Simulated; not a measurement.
# Si3Sn: one candidate of a structure search, part 3 of 3

The task: take a trial cell of Si3Sn to zero force and stress.

DFT PBE, scalar-relativistic, plane waves, PAW.

## 6. Relaxing again on a mesh for the new cell

The input, input.yaml:

```yaml
crystal:
  lattice:
    - [3.2864455391, 0.0, 0.0]
    - [0.0, 3.2864455391, 0.0]
    - [0.0, 0.0, 6.7875293081]
  atoms:
    - { symbol: Si, position: [0.5, 0.5, 0.3153727115] }
    - { symbol: Si, position: [0.0, 0.0, 0.5] }
    - { symbol: Si, position: [0.5, 0.5, 0.6846272885] }
    - { symbol: Sn, position: [0.0, 0.0, 0.0] }
basis:
  ecutwfc: 420
kpoints:
  mp_grid: { grid: [14, 14, 8] }
hamiltonian:
  xc: pbe
scf:
  occupations: { method: gaussian, width: 0.1 }
output:
  forces: true
  stress: true
  eigenvalues: true
  write_density: true
  write_potential: true
  elf: true
  volumetric_format: npy
relax:
  adjacent_minimum: "off"
  f_tol: 0.01
  max_steps: 80
  cell: { stress_tol: 0.05 }
```

Started as:

```bash
$ dft run input.yaml --threads 1 --pin off --max-ram 2560MiB --backend cpu --events-out ev --progress --plain --runs-dir out
```

Log:

```text
Warning: RAYON_NUM_THREADS=1 ignored (pool sized by the plan → 1); use --threads N
Engine: dft, x86_64-unknown-linux-gnu
Pseudopotentials: kind: paw
Pseudopotential: Si, paw, valence charge 4, recommended cutoff 420 eV (normal), Si.paw
Pseudopotential: Sn, paw, valence charge 14, recommended cutoff 420 eV (normal), Sn.paw
Functional definition: PBE
  parameter kappa = 0.804
  parameter beta = 0.06672455060314922
  exchange = pbe_x(kappa = kappa, mu = beta*pi^2/3)
  correlation = pbe_c(beta = beta)
Crystal: 4 atoms, lattice volume = 73.310 Å³
Basis set: ecut = 420 eV, 1455 PW (Γ), exchange–correlation on 48×48×96 points (8 copies of the dense FFT grid, shifted against one another)
Bands: 17, of which v1, the nominal top of the filled ones, is band 13 counted from 1 (12 counted from 0)
Symmetry: 16 space group operations
Space group: P4/mmm (ITA 123), of the structure as read, at distance tolerance 4.2e-5 Å
k-points: 180 of 1568
Non-local potential: Si, projectors of the file, l = 0: 2, l = 1: 2, l = 2: 2
Non-local potential: Sn, projectors of the file, l = 0: 2, l = 1: 2, l = 2: 2, l = 3: 2
PAW form: soft (Blöchl's): semilocal exchange-correlation on the pseudo side does not see the compensation charge
PAW one-centre angular grid: Si, 110 points (default); XC on 64 Gauss nodes
PAW one-centre angular grid: Sn, 590 points (default); XC on 64 Gauss nodes
Initial density: superposition of atomic densities (neutral atoms: chi_scale 0, normalization atom), corrected by the library's trained network
Initial wavefunctions: pseudopotential atomic-orbital guess
Functional: x = pbe(κ = 0.804, μ = 0.2195149727645171), c = pbe(β = 0.06672455060314922)
SCF iter   1: F=—  HF=-7929.926592 eV  |F-HF|=—  |Δ(HF+E_count)|=         —  Δρ=1.74e-3  dr2=2.32e-3  ethr=1.77e-3  ⟨swp⟩=6.8  Hψ=39441  notcnv=0  defer=17
automatic band count: the SCF goes on with 21 bands, as 17 were too few: the levels above may hold too much charge
preconditioner: auto → Kerker (q_TF=auto, 2.295 Å⁻¹)  [metal: Δε(μ)=0.002 eV  Ē_g=15.361 eV  σ=0.100 eV  W_gap=0.01  n_scr=16 (ndim 8)  ℏωp=22.1 eV  f_vac=0.000  D(μ)=1.96/eV (n_scr^D=16)]
SCF iter   2: F=—  HF=-7929.926125 eV  |F-HF|=—  |Δ(HF+E_count)|=   4.67e-4  Δρ=8.88e-4  dr2=5.06e-4  ethr=8.94e-6  ⟨swp⟩=2.9  Hψ=7576  notcnv=0  defer=22
SCF iter   3: F=—  HF=-7929.926235 eV  |F-HF|=—  |Δ(HF+E_count)|=   1.10e-4  Δρ=2.57e-4  dr2=6.15e-5  ethr=1.95e-6  ⟨swp⟩=2.2  Hψ=4627  notcnv=0  defer=22
SCF iter   4: F=—  HF=-7929.926264 eV  |F-HF|=—  |Δ(HF+E_count)|=   2.83e-5  Δρ=8.03e-5  dr2=9.93e-6  ethr=2.37e-7  ⟨swp⟩=2.1  Hψ=5638  notcnv=0  defer=22
SCF iter   5: F=—  HF=-7929.926262 eV  |F-HF|=—  |Δ(HF+E_count)|=   1.25e-6  Δρ=1.42e-5  dr2=1.60e-7  ethr=3.82e-8  ⟨swp⟩=2.9  Hψ=5733  notcnv=0  defer=22
SCF iter   6: F=-7929.926262 eV  HF=-7929.926262 eV  |F-HF|=4.29e-9  |Δ(HF+E_count)|=   7.69e-9  Δρ=4.18e-6  dr2=1.74e-8  ethr=3.85e-10  ⟨swp⟩=11.7  Hψ=24728  notcnv=0
SCF 1 converged in 6 iterations: F = -7929.926262 eV  dr2 = 1.74e-8
relax step   1: F+E_penalty+E_count = -7929.92626239 eV  Δ(F+E_penalty+E_count) = +0.000e0 eV  max|allowed force component| = 6.983e-2 eV/Å  Δτ_max = 0.0000 Å  P = -0.040 GPa  Ω = 73.310 Å³  (6 SCF iters, dr2 threshold 1.00e-7 eV, accepted)
Crystal: 4 atoms, lattice volume = 73.063 Å³
Bands: 21, of which v1, the nominal top of the filled ones, is band 13 counted from 1 (12 counted from 0)
Initial density: handed on by an earlier stage of this run
Initial wavefunctions: those handed on with the density
iter 1 solved again at ethr=4.91e-7 eV; its pass at ethr=3.10e-3 eV (dr2=1.28e-4 eV) is discarded
SCF iter   1: F=—  HF=-7929.926918 eV  |F-HF|=—  |Δ(HF+E_count)|=         —  Δρ=2.40e-4  dr2=1.25e-4  ethr=4.91e-7  ⟨swp⟩=2.0  Hψ=21924  notcnv=0
preconditioner: auto → Kerker (q_TF=auto, 2.297 Å⁻¹)  [metal: Δε(μ)=0.003 eV  Ē_g=15.360 eV  σ=0.100 eV  W_gap=0.02  n_scr=16 (ndim 8)  ℏωp=22.2 eV  f_vac=0.000  D(μ)=1.93/eV (n_scr^D=16)]
SCF iter   2: F=—  HF=-7929.926931 eV  |F-HF|=—  |Δ(HF+E_count)|=   1.33e-5  Δρ=1.47e-4  dr2=4.30e-5  ethr=4.79e-7  ⟨swp⟩=1.0  Hψ=3780  notcnv=0
SCF iter   3: F=-7929.926923 eV  HF=-7929.926923 eV  |F-HF|=5.16e-8  |Δ(HF+E_count)|=   8.06e-6  Δρ=1.85e-5  dr2=2.50e-7  ethr=1.17e-9  ⟨swp⟩=10.1  Hψ=28511  notcnv=0
SCF 2 converged in 3 iterations: F = -7929.926923 eV  dr2 = 2.50e-7
relax step   2: F+E_penalty+E_count = -7929.92692313 eV  Δ(F+E_penalty+E_count) = -6.607e-4 eV  max|allowed force component| = 2.954e-2 eV/Å  Δτ_max = 0.0071 Å  P = +0.093 GPa  Ω = 73.063 Å³  energy of the carried Pulay correction = +5.327e-5 eV  (3 SCF iters, dr2 threshold 3.05e-7 eV, accepted)
Crystal: 4 atoms, lattice volume = 73.135 Å³
iter 1 solved again at ethr=8.37e-7 eV; its pass at ethr=3.10e-3 eV (dr2=2.18e-4 eV) is discarded
SCF iter   1: F=—  HF=-7929.927036 eV  |F-HF|=—  |Δ(HF+E_count)|=         —  Δρ=2.24e-4  dr2=2.26e-4  ethr=8.37e-7  ⟨swp⟩=1.7  Hψ=19227  notcnv=0
preconditioner: auto → Kerker (q_TF=auto, 2.296 Å⁻¹)  [metal: Δε(μ)=0.007 eV  Ē_g=15.355 eV  σ=0.100 eV  W_gap=0.04  n_scr=16 (ndim 8)  ℏωp=22.1 eV  f_vac=0.000  D(μ)=1.87/eV (n_scr^D=16)]
SCF iter   2: F=—  HF=-7929.927013 eV  |F-HF|=—  |Δ(HF+E_count)|=   2.27e-5  Δρ=1.33e-4  dr2=7.51e-5  ethr=8.37e-7  ⟨swp⟩=1.0  Hψ=3780  notcnv=0
SCF iter   3: F=—  HF=-7929.927026 eV  |F-HF|=—  |Δ(HF+E_count)|=   1.25e-5  Δρ=1.64e-5  dr2=1.95e-7  ethr=2.89e-7  ⟨swp⟩=1.5  Hψ=3939  notcnv=0
SCF iter   4: F=-7929.927026 eV  HF=-7929.927026 eV  |F-HF|=4.73e-9  |Δ(HF+E_count)|=   1.93e-7  Δρ=5.27e-6  dr2=2.18e-8  ethr=3.15e-10  ⟨swp⟩=10.3  Hψ=24499  notcnv=0
SCF 3 converged in 4 iterations: F = -7929.927026 eV  dr2 = 2.18e-8
relax step   3: F+E_penalty+E_count = -7929.92702585 eV  Δ(F+E_penalty+E_count) = -1.027e-4 eV  max|allowed force component| = 2.669e-4 eV/Å  Δτ_max = 0.0031 Å  P = -0.043 GPa  Ω = 73.135 Å³  energy of the carried Pulay correction = +3.775e-5 eV  (4 SCF iters, dr2 threshold 8.20e-8 eV, accepted)
Crystal: 4 atoms, lattice volume = 73.089 Å³
iter 1 solved again at ethr=1.44e-8 eV; its pass at ethr=3.10e-3 eV (dr2=3.74e-6 eV) is discarded
SCF iter   1: F=—  HF=-7929.927043 eV  |F-HF|=—  |Δ(HF+E_count)|=         —  Δρ=6.48e-5  dr2=4.19e-6  ethr=1.44e-8  ⟨swp⟩=2.1  Hψ=21677  notcnv=0
preconditioner: auto → Kerker (q_TF=auto, 2.297 Å⁻¹)  [metal: Δε(μ)=0.004 eV  Ē_g=15.352 eV  σ=0.100 eV  W_gap=0.02  n_scr=16 (ndim 8)  ℏωp=22.1 eV  f_vac=0.000  D(μ)=1.85/eV (n_scr^D=16)]
SCF iter   2: F=—  HF=-7929.927070 eV  |F-HF|=—  |Δ(HF+E_count)|=   2.72e-5  Δρ=4.06e-5  dr2=1.66e-6  ethr=1.44e-8  ⟨swp⟩=1.0  Hψ=3782  notcnv=0
SCF iter   3: F=-7929.927070 eV  HF=-7929.927070 eV  |F-HF|=4.11e-9  |Δ(HF+E_count)|=   3.54e-7  Δρ=3.20e-6  dr2=9.17e-9  ethr=5.16e-11  ⟨swp⟩=7.7  Hψ=22685  notcnv=0
SCF 4 converged in 3 iterations: F = -7929.927070 eV  dr2 = 9.17e-9
relax step   4: F+E_penalty+E_count = -7929.92706982 eV  Δ(F+E_penalty+E_count) = -4.397e-5 eV  max|allowed force component| = 9.025e-4 eV/Å  Δτ_max = 0.0003 Å  P = -0.015 GPa  Ω = 73.089 Å³  energy of the carried Pulay correction = +4.774e-5 eV  (3 SCF iters, dr2 threshold 1.34e-8 eV, accepted)
Initial wavefunctions: pseudopotential atomic-orbital guess (no wavefunctions were taken with the density)
iter 1 solved again at ethr=3.80e-7 eV; its pass at ethr=3.10e-3 eV (dr2=9.89e-5 eV) is discarded
SCF iter   1: F=—  HF=-7929.926998 eV  |F-HF|=—  |Δ(HF+E_count)|=         —  Δρ=4.48e-6  dr2=1.42e-8  ethr=3.80e-7  ⟨swp⟩=3.0  Hψ=30206  notcnv=0
eigensolver tolerance schedule: the retry pair's looser diagonalisation over-reported the residual by 6965.53 of it (diagonalisation noise at 5.89 of the residual, at the tolerance the schedule requests for it); recorded, not acted on — ethr = c·dr2/N_el stays at c = 1.0e-1
preconditioner: auto → Kerker (q_TF=auto, 2.297 Å⁻¹)  [metal: Δε(μ)=0.003 eV  Ē_g=15.352 eV  σ=0.100 eV  W_gap=0.02  n_scr=16 (ndim 8)  ℏωp=22.1 eV  f_vac=0.000  D(μ)=1.85/eV (n_scr^D=16)]
SCF iter   2: F=—  HF=-7929.927025 eV  |F-HF|=—  |Δ(HF+E_count)|=   2.70e-5  Δρ=2.25e-6  dr2=3.24e-9  ethr=5.46e-11  ⟨swp⟩=3.1  Hψ=7298  notcnv=0
SCF iter   3: F=—  HF=-7929.927025 eV  |F-HF|=—  |Δ(HF+E_count)|=  3.37e-10  Δρ=9.94e-7  dr2=9.20e-10  ethr=1.25e-11  ⟨swp⟩=2.0  Hψ=6123  notcnv=0
SCF iter   4: F=—  HF=-7929.927025 eV  |F-HF|=—  |Δ(HF+E_count)|=  7.28e-12  Δρ=2.79e-7  dr2=6.30e-11  ethr=3.54e-12  ⟨swp⟩=2.3  Hψ=5164  notcnv=0
SCF iter   5: F=-7929.927025 eV  HF=-7929.927025 eV  |F-HF|=3.64e-12  |Δ(HF+E_count)|=  7.28e-12  Δρ=7.11e-8  dr2=4.18e-12  ethr=1.00e-12  ⟨swp⟩=6.5  Hψ=15402  notcnv=0
SCF 5 converged in 5 iterations: F = -7929.927025 eV  dr2 = 4.18e-12
relax step   5: F+E_penalty+E_count = -7929.92702456 eV  Δ(F+E_penalty+E_count) = +4.526e-5 eV  max|allowed force component| = 8.749e-4 eV/Å  Δτ_max = 0.0000 Å  P = -0.015 GPa  Ω = 73.089 Å³  stress off target by 3.55e-2 GPa  SCF on the basis re-selected at this cell (its energy is not comparable with the rows above)  (5 SCF iters)
basis re-selected at this cell: Δ(F+E_penalty+E_count) = +4.526e-5 eV, ΔP = -0.000 GPa vs the last step (what re-selecting the basis moved, of the pressure what is left beyond the Pulay correction that the steps carried, after the strain that the cell walked since its last selection, with what the two solves' SCF thresholds leave and, on support functions, any second-order correction that the steps lacked; it is no measure of the basis error at this ecutwfc). This SCF's stress stands 3.55e-2 GPa from its target on what of the cell is left free (relax.cell.stress_tol is 5.00e-2 GPa) and its largest allowed force component is 8.75e-4 eV/Å (relax.f_tol is 1.00e-2 eV/Å): within both
SCF converged after 5 iterations
Free energy (F): -7929.927025 eV
Harris-Foulkes:  -7929.927025 eV  (|F-HF|=3.64e-12)
Internal energy: -7929.917754 eV  (E = F + TS)
E sigma→0 (E₀):  -7929.922389 eV
Entropy (-TS):   -0.009270 eV (-2.318 meV/atom)
Fermi energy:    10.276138 eV
--- Per-component energies (eV) ---
  E_band       = -33.160991
  E_kinetic    = 306.078881
  E_local      = -1132.098588  (includes V_loc(G=0)·N_el)
  E_nonlocal   = 44.054045
  E_hartree    = 672.736455
  E_xc         = -549.719839
  E_vxc        = -238.149838  (∫ρ·V_xc dr)
  E_paw        = -5671.322796  (= ΣΔE_a)
  E_vpaw       = -358.518429  (= ΣTr[D̂ρ^β])
  E_aug_tail   = 0.000021  (compensation charges beyond the density's cutoff)
  E_ewald      = -1599.645933
  E_smearing   = -0.009270  (= −TS)
  E_closure    = -0.000000  (closes the sum)
  Σ components = -7929.927025   (vs F -7929.927025, Δ=0.00e0)
--- Forces (eV/Å), atoms counted from 1 ---
  atom   1  Si     0.00000000     0.00000000     0.00087485
  atom   2  Si    -0.00000000     0.00000000     0.00000000
  atom   3  Si     0.00000000     0.00000000    -0.00087485
  atom   4  Sn     0.00000000    -0.00000000     0.00000000
  max |Σ_I F_I| component: 5.92e-31 eV/Å
--- Stress (GPa, compression-positive) ---
       -0.035459       0.000000       0.000000
        0.000000      -0.035459       0.000000
        0.000000       0.000000       0.025341
  P = ⅓ Tr σ = -0.0152 GPa (-0.152 kbar)
--- Band table (eV; the first three rows and the last of 180) ---
  k-point 0: bands = ["-11.4799", "-11.4037", "-11.3169", "-11.3169", "-11.2726", "-3.1369", "0.6298", "0.9695", "8.9893", "8.9893", "9.6027", "9.8101", "10.6844", "12.6346", "13.0282", "13.0282", "13.9667", "13.9667", "14.1001", "16.3372", "16.3532"]
  k-point 1: bands = ["-11.4799", "-11.4036", "-11.3169", "-11.3169", "-11.2726", "-3.1102", "0.0881", "1.6305", "8.4945", "9.0057", "9.0057", "10.1613", "11.3592", "12.6449", "12.7292", "12.7292", "14.1752", "14.3770", "14.3770", "16.1692", "16.5370"]
  k-point 2: bands = ["-11.4799", "-11.4035", "-11.3169", "-11.3169", "-11.2726", "-3.0397", "-0.4549", "2.5385", "7.1915", "9.0469", "9.0469", "10.2171", "12.1842", "12.3108", "12.3108", "12.6708", "14.6104", "15.1307", "15.1307", "15.8738", "17.0324"]
  k-point 179: bands = ["-11.4040", "-11.3766", "-11.3766", "-11.3011", "-11.2000", "2.5287", "3.8704", "4.2726", "4.2726", "5.3098", "5.6850", "6.5250", "6.5250", "9.7071", "10.7112", "11.2493", "11.2493", "12.1441", "12.8855", "13.0279", "13.0279"]
--- Relaxed structure (4 steps of the walk, 4 accepted, 1 SCFs on fresh bases) ---
  F+E_penalty+E_count = -7929.92702456 eV   max|allowed force component| = 8.749e-4 eV/Å   (the final SCF, on the basis selected at the relaxed cell)
  cell:  # Å, volume = 73.0890 Å³
    - [3.2840232650451813, 9.452036941038512e-36, 0.0]
    - [9.452036941038512e-36, 3.2840232650451813, 0.0]
    - [0.0, 0.0, 6.777033556344039]
  atoms:
    - { symbol: Si, position: [0.49999999999999994, 0.49999999999999994, 0.3138265625517673] }
    - { symbol: Si, position: [-1.8642257976268077e-35, -2.0030054617632623e-37, 0.49999999999999994] }
    - { symbol: Si, position: [0.49999999999999994, 0.49999999999999994, 0.6861734374482327] }
    - { symbol: Sn, position: [1.3863659231775723e-35, -2.0030054617632623e-37, 0.0] }
```

Run time: 88 s. Hardware: 1 thread of Intel Xeon Platinum 8259CL at 2.50GHz (Skylake/Cascade Lake), shared host; peak memory 0.58 GiB.

The steps of the relaxation:

```csv
step,E - E(step 1) (eV/cell),largest force component (eV/Å),pressure (GPa),volume (Å³)
1,0.0000,0.0698,-0.04,73.31
2,-0.0007,0.0295,0.09,73.06
3,-0.0008,0.0003,-0.04,73.14
4,-0.0008,0.0009,-0.01,73.09
5,-0.0008,0.0009,-0.02,73.09
```

Step 1 is the start. Step 5 repeats the geometry before it on a plane-wave basis chosen anew for that cell, so its energy need not be comparable with the rows above.

|  | before | after | change |
| --- | --- | --- | --- |
| a (Å) | 3.286 | 3.284 | -0.1 % |
| b (Å) | 3.286 | 3.284 | -0.1 % |
| c (Å) | 6.788 | 6.777 | -0.2 % |
| volume (Å³/atom) | 18.33 | 18.27 | -0.3 % |
| shortest distance (Å) | 2.506 | 2.523 | +0.7 % |
| space group (0.01 Å) | P4/mmm | P4/mmm | same |

Forces and stress were held to the start's 16 operations: a distortion of lower symmetry was not tested.

Density in a lattice plane of the grid's cell (edges 3.28 and 6.78 Å, at 1.000 of the third edge), which holds Si and Sn.

Ten even steps from ' ' (0.04 e/Å³) to '@' (16.56 e/Å³):
```
++==..              ..==
....                  ..
                        
                        
                        
                        
                        
                        
                        
                        
                        
                        
                        
                        
                        
                        
                        
....                  ..
++==..              ..==
@@**::              ::**
```
Columns run along the first of these edges and rows up along the second, over one cell in 12 and 20 even steps from the bottom left corner. Atoms in the plane (fractional): Si at (1.00, 0.50), Sn at (0.00, 0.00).

ELF in the same plane.

Values, 12 rows by 6 columns:
```
0.13 0.30 0.32 0.27 0.32 0.30
0.29 0.28 0.24 0.19 0.24 0.28
0.19 0.20 0.20 0.19 0.20 0.20
0.56 0.51 0.32 0.22 0.32 0.51
0.46 0.65 0.46 0.19 0.46 0.65
0.68 0.41 0.46 0.15 0.46 0.41
0.46 0.65 0.46 0.19 0.46 0.65
0.56 0.51 0.32 0.22 0.32 0.51
0.19 0.20 0.20 0.19 0.20 0.20
0.29 0.28 0.24 0.19 0.24 0.28
0.13 0.30 0.32 0.27 0.32 0.30
0.00 0.11 0.33 0.31 0.33 0.11
```
Columns run along the first of these edges and rows up along the second, over one cell in 6 and 12 even steps from the bottom left corner. Atoms in the plane (fractional): Si at (1.00, 0.50), Sn at (0.00, 0.00).

Both are smooth fields of the valence electrons: close to the nuclei they are not physical.

Outside the cores ELF peaks at 0.84 beside Si, off the lines to its neighbours, 0.9 Å from Si; 0.75 on the Si–Si line, 1.0 Å from Si.

## 7. Changing settings: occupations.method cold, occupations.width 0.025

input.yaml: that of step 6 with these lines changed.

```diff
@@ -17,11 +17,7 @@
 scf:
-  occupations: { method: gaussian, width: 0.1 }
+  occupations: { method: cold, width: 0.025 }
 output:
   forces: true
+  eigenvalues: true
   stress: true
-  eigenvalues: true
-  write_density: true
-  write_potential: true
-  elf: true
-  volumetric_format: npy
 relax:
```

Started as:

```bash
$ dft run input.yaml --threads 1 --pin off --max-ram 2560MiB --backend cpu --events-out ev --progress --plain --runs-dir out
```

Log, shortened:

```text
Warning: RAYON_NUM_THREADS=1 ignored (pool sized by the plan → 1); use --threads N
[...]
[... 4 set-up lines as earlier in the session ...]
[...]
Crystal: 4 atoms, lattice volume = 73.310 Å³
[...]
  cell:  # Å, volume = 72.9357 Å³
    - [3.275207338126852, -7.56162955283081e-35, 0.0]
    - [0.0, 3.275207338126852, 0.0]
    - [0.0, 0.0, 6.799274407444333]
  atoms:
    - { symbol: Si, position: [0.5, 0.5, 0.313499365010664] }
    - { symbol: Si, position: [1.6310187331500852e-35, 1.2304176407974327e-36, 0.5] }
    - { symbol: Si, position: [0.5, 0.5, 0.686500634989336] }
    - { symbol: Sn, position: [2.346377826636965e-36, -1.430718186973759e-37, 3.19468873951426e-20] }
```

Run time: 2.1 min. Hardware: 1 thread of Intel Xeon Platinum 8259CL at 2.50GHz (Skylake/Cascade Lake), shared host; peak memory 0.58 GiB.

```csv
run,ending,energy change,pressure (GPa),gap (eV),force (eV/Å),cycles,time
step 6,converged,0,0.0,0.00,0.00,-,88 s
variant,converged,-0.1 meV/atom (σ→0),0.0,0.00,0.00,37,2.1 min
```

Changing the smearing moves the energy by -0.1 meV/atom (σ→0 values), and the final volume goes from 73.09 to 72.94 Å³.

## 8. What came out

This closing draws on all 3 parts. Changes of volume or cell count from the first structure of part 1.

| quantity | value |
| --- | --- |
| symmetry at the end (tolerance 0.05 Å) | space group P4/mmm (No. 123) |
| conventional cell | a = 3.284 Å, b = 3.284 Å, c = 6.777 Å, α = 90.00°, β = 90.00°, γ = 90.00° |
| volume | 18.27 Å³/atom |
| energy over the elements, grey Sn | +0.43 eV/atom |
| gap on the mesh | none (metal) |

**Reading.** The space group P4/mmm (No. 123) is kept, and the volume per atom shrinks by 0.8 % from the first guess. With a positive formation energy it can't be a ground state. No finished test with a distortion of lower symmetry is shown, so the end may be a saddle point.
